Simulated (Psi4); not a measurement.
# CHFNSi (SMILES N#C[SiH]F): USCAN/def2-TZVP (sweep point 8), part 2 of 2

Psi4 1.11. The steps go on from the part before.

### Step 3. The singlet cation, same level

job.dat

```
memory 1600 MB

molecule geom {
  1 1
  N      1.347400    -1.164000     1.391300
  C      0.713800    -0.590000     0.616200
  Si    -0.146100     0.297600    -0.743500
  F     -1.590300    -0.347100    -0.917700
  H     -0.274900     1.730000    -0.387600
  symmetry c1
}

set globals {
  basis                def2-TZVP
  reference            rks
  puream               true
  scf_type             pk
  dft_radial_points    250
  dft_spherical_points 1202
}

E, wfn = energy("scan", return_wfn=True)
```

Launch:

```
$ psi4 job.dat job.out -n 1
```

job.out:

```text
Psi4 1.11 release

   => Loading Basis Set <=

    Name: DEF2-TZVP
    Role: ORBITAL
    Keyword: BASIS

         ---------------------------------------------------------
                                   SCF
                              RKS Reference
                        1 Threads,   1525 MiB Core
         ---------------------------------------------------------

  ==> Geometry <==

    Molecular point group: c1
    Full point group: C1

    Geometry (in Angstrom), charge = 1, multiplicity = 1:

       Center              X                  Y                   Z               Mass
    ------------   -----------------  -----------------  -----------------  -----------------
         N            1.443962547199    -0.894970836370     1.550105709956    14.003074004430
         C            0.810362547199    -0.320970836370     0.775005709956    12.000000000000
         SI          -0.049537452801     0.566629163630    -0.584694290044    27.976926534650
         F           -1.493737452801    -0.078070836370    -0.758894290044    18.998403162730
         H           -0.178337452801     1.999029163630    -0.228794290044     1.007825032230

  Running in c1 symmetry.

  Rotational constants: A =      0.72231  B =      0.11665  C =      0.10200 [cm^-1]
  Rotational constants: A =  21654.16543  B =   3497.17110  C =   3057.91413 [MHz]
  Nuclear repulsion =  130.764801251187777

  Charge       = 1
  Multiplicity = 1
  Electrons    = 36
  Nalpha       = 18
  Nbeta        = 18

  ==> Algorithm <==

  SCF Algorithm Type is PK.
  DIIS enabled.
  MOM disabled.
  Fractional occupation disabled.
  Guess Type is SAD.
  Energy threshold   = 1.00e-06
  Density threshold  = 1.00e-06
  Integral threshold = 1.00e-12

  ==> Primary Basis <==

  Basis Set: DEF2-TZVP
    Blend: DEF2-TZVP
    Number of shells: 50
    Number of basis functions: 136
    Number of Cartesian functions: 156
    Spherical Harmonics?: true
    Max angular momentum: 3

  ==> DFT Potential <==

   => LibXC <=

    Version 7.1.2

   => Composite Functional: SCAN <=

    Deriv               =              1
    GGA                 =           TRUE
    Meta                =           TRUE

    Exchange Hybrid     =          FALSE
    MP2 Hybrid          =          FALSE

   => Exchange Functionals <=

    1.0000   XC_MGGA_X_SCAN

   => Correlation Functionals <=

    1.0000   XC_MGGA_C_SCAN

   => LibXC Density Thresholds  <==

    XC_MGGA_C_SCAN:  1.00E-15
    XC_MGGA_X_SCAN:  1.00E-15

   => Molecular Quadrature <=

    Radial Scheme          =       TREUTLER
    Pruning Scheme         =           NONE
    Nuclear Scheme         =       TREUTLER

    Blocking Scheme        =         OCTREE
    BS radius alpha        =              1
    Pruning alpha          =              1
    Radial Points          =            250
    Spherical Points       =           1202
    Total Points           =        1427511
    Total Blocks           =           9352
    Max Points             =            256
    Max Functions          =            131
    Weights Tolerance      =       1.00E-15

  ==> Integral Setup <==

  Using in-core PK algorithm.
   Calculation information:
      Number of atoms:                   5
      Number of AO shells:              50
      Number of primitives:             93
      Number of atomic orbitals:       156
      Number of basis functions:       136

      Integral cutoff                 1.00e-12
      Number of threads:                 1

  Performing in-core PK
  Using 86797172 doubles for integral storage.
  We computed 686260 shell quartets total.
  Whereas there are 813450 unique shell quartets.

  ==> DiskJK: Disk-Based J/K Matrices <==

    J tasked:                  Yes
    K tasked:                   No
    wK tasked:                  No
    Memory [MiB]:             1029
    Schwarz Cutoff:          1E-12

  Cached 1.1% of DFT collocation blocks in 0.115 [GiB].

  Minimum eigenvalue in the overlap matrix is 5.0804452513E-04.
  Reciprocal condition number of the overlap matrix is 9.1293759031E-05.
    Using symmetric orthogonalization.

  ==> Pre-Iterations <==

  SCF Guess: Superposition of Atomic Densities via on-the-fly atomic UHF (no occupation information).

   -------------------------
    Irrep   Nso     Nmo
   -------------------------
     A        136     136
   -------------------------
    Total     136     136
   -------------------------

  ==> Iterations <==

                        Total Energy        Delta E     RMS |[F,P]|

   @RKS iter SAD:  -482.15381578226828   -4.82154e+02   0.00000e+00
   @RKS iter   1:  -482.23379066313913   -7.99749e-02   5.25081e-03 ADIIS/DIIS
   @RKS iter   2:  -478.61747359596836    3.61632e+00   1.55911e-02 ADIIS/DIIS
   @RKS iter   3:  -482.28120334562743   -3.66373e+00   4.70570e-03 ADIIS/DIIS
   @RKS iter   4:  -482.44402200964834   -1.62819e-01   1.77709e-03 ADIIS/DIIS
   @RKS iter   5:  -482.46585529795016   -2.18333e-02   4.87912e-04 ADIIS/DIIS
   @RKS iter   6:  -482.46786963115972   -2.01433e-03   1.33199e-04 ADIIS/DIIS
   @RKS iter   7:  -482.46796463109570   -9.49999e-05   7.92168e-05 DIIS
   @RKS iter   8:  -482.46801345063665   -4.88195e-05   1.58015e-05 DIIS
   @RKS iter   9:  -482.46801665653464   -3.20590e-06   1.71057e-06 DIIS
   @RKS iter  10:  -482.46801668703176   -3.04971e-08   4.94223e-07 DIIS
  Energy and wave function converged.

  ==> Post-Iterations <==

   Electrons on quadrature grid:
      Ntotal   =   36.0000000177 ; deviation = 1.768e-08

    Orbital Energies [Eh]
    ---------------------

    Doubly Occupied:

       1A    -66.227974     2A    -24.773950     3A    -14.432306
       4A    -10.314381     5A     -5.602368     6A     -3.948217
       7A     -3.941056     8A     -3.938371     9A     -1.437456
      10A     -1.126724    11A     -0.841996    12A     -0.736556
      13A     -0.697212    14A     -0.681197    15A     -0.640839
      16A     -0.579833    17A     -0.569722    18A     -0.562760

    Virtual:

      19A     -0.468075    20A     -0.318693    21A     -0.278454
      22A     -0.210741    23A     -0.192999    24A     -0.149026
      25A     -0.084767    26A     -0.036465    27A     -0.028701
      28A     -0.009664    29A      0.005982    30A      0.034738
      31A      0.057594    32A      0.095781    33A      0.117144
      34A      0.144569    35A      0.151057    36A      0.185282
      37A      0.227390    38A      0.252132    39A      0.269070
      40A      0.320797    41A      0.330814    42A      0.374434
      43A      0.415483    44A      0.464107    45A      0.470877
      46A      0.487624    47A      0.530349    48A      0.555859
      49A      0.596963    50A      0.637421    51A      0.661140
      52A      0.712131    53A      0.739774    54A      0.743912
      55A      0.769419    56A      0.788522    57A      0.811401
      58A      0.827474    59A      0.865209    60A      0.921436
      61A      0.970977    62A      1.045110    63A      1.053798
      64A      1.091820    65A      1.106306    66A      1.148659
      67A      1.162905    68A      1.199214    69A      1.255112
      70A      1.328626    71A      1.343886    72A      1.494522
      73A      1.548206    74A      1.557470    75A      1.617429
      76A      1.687314    77A      1.766019    78A      1.844029
      79A      1.893871    80A      1.991789    81A      2.056684
      82A      2.151435    83A      2.219208    84A      2.233716
      85A      2.293754    86A      2.331838    87A      2.382887
      88A      2.478796    89A      2.516634    90A      2.529520
      91A      2.678150    92A      2.716090    93A      2.810878
      94A      2.826532    95A      2.844486    96A      2.857366
      97A      3.031894    98A      3.076961    99A      3.083530
     100A      3.252928   101A      3.266708   102A      3.319139
     103A      3.457298   104A      3.782427   105A      3.847799
     106A      3.850576   107A      4.011886   108A      4.328513
     109A      4.336438   110A      4.488010   111A      4.493761
     112A      4.804137   113A      4.811167   114A      5.274829
     115A      5.370247   116A      5.389650   117A      5.666668
     118A      5.743460   119A      5.954455   120A      6.210922
     121A      6.721984   122A      6.722342   123A      6.731907
     124A      6.748292   125A      6.766383   126A      6.797481
     127A      6.987175   128A      8.114856   129A      8.139445
     130A      8.379836   131A      8.411175   132A      8.582296
     133A     11.041958   134A     22.303044   135A     31.755928
     136A     56.637413

    Final Occupation by Irrep:
              A
    DOCC [    18 ]
    NA   [    18 ]
    NB   [    18 ]

  @RKS Final Energy:  -482.46801668703176

   => Energetics <=

    Nuclear Repulsion Energy =            130.7648012511877766
    One-Electron Energy =                -916.3072427605842449
    Two-Electron Energy =                 346.7589076512146562
    DFT Exchange-Correlation Energy =     -43.6844828288500011
    Empirical Dispersion Energy =           0.0000000000000000
    VV10 Nonlocal Energy =                  0.0000000000000000
    Total Energy =                       -482.4680166870317635

Computation Completed

Properties will be evaluated at   0.000000,   0.000000,   0.000000 [a0]

Properties computed using the SCF density matrix

 Multipole Moments:

 ------------------------------------------------------------------------------------
     Multipole            Electronic (a.u.)      Nuclear  (a.u.)        Total (a.u.)
 ------------------------------------------------------------------------------------

 L = 1.  Multiply by 2.5417464519 to convert [e a0] to [Debye]
 Dipole X            :         -0.9087709            1.2366637            0.3278928
 Dipole Y            :         -0.5852108            1.9626300            1.3774192
 Dipole Z            :         -1.9370342            0.4841691           -1.4528650
 Magnitude           :                                                    2.0286977

 ------------------------------------------------------------------------------------

	total time  =        153 seconds =       2.55 minutes

    Psi4 run time: 0:02:32.68
```

It took 2.6 min on 1 thread of Intel Xeon Platinum 8375C at 2.90GHz (Ice Lake), shared host; peak memory 1.1 GiB.

### Step 4. Outcome

What follows sums up all 2 parts.

At USCAN/def2-TZVP (sweep point 8):

```
                                          quantity          value
                      doublet CHFNSi: total energy  -482.83106 Eh
                     doublet CHFNSi: dipole moment         2.96 D
doublet CHFNSi: HOMO energy (highest over α and β)       -6.62 eV
 doublet CHFNSi: LUMO energy (lowest over α and β)       -4.09 eV
                              doublet CHFNSi: ⟨S²⟩          0.755
                      singlet cation: total energy  -482.46802 Eh
                       singlet cation: HOMO energy      -15.31 eV
                       singlet cation: LUMO energy      -12.74 eV
                     singlet cation: HOMO–LUMO gap        2.58 eV
vertical ionisation energy (to the singlet cation)       9.879 eV
```

In words: Removing an electron at fixed nuclei costs 9.88 eV (228 kcal/mol). Only the singlet of the ionised species was computed; a triplet could lie lower.
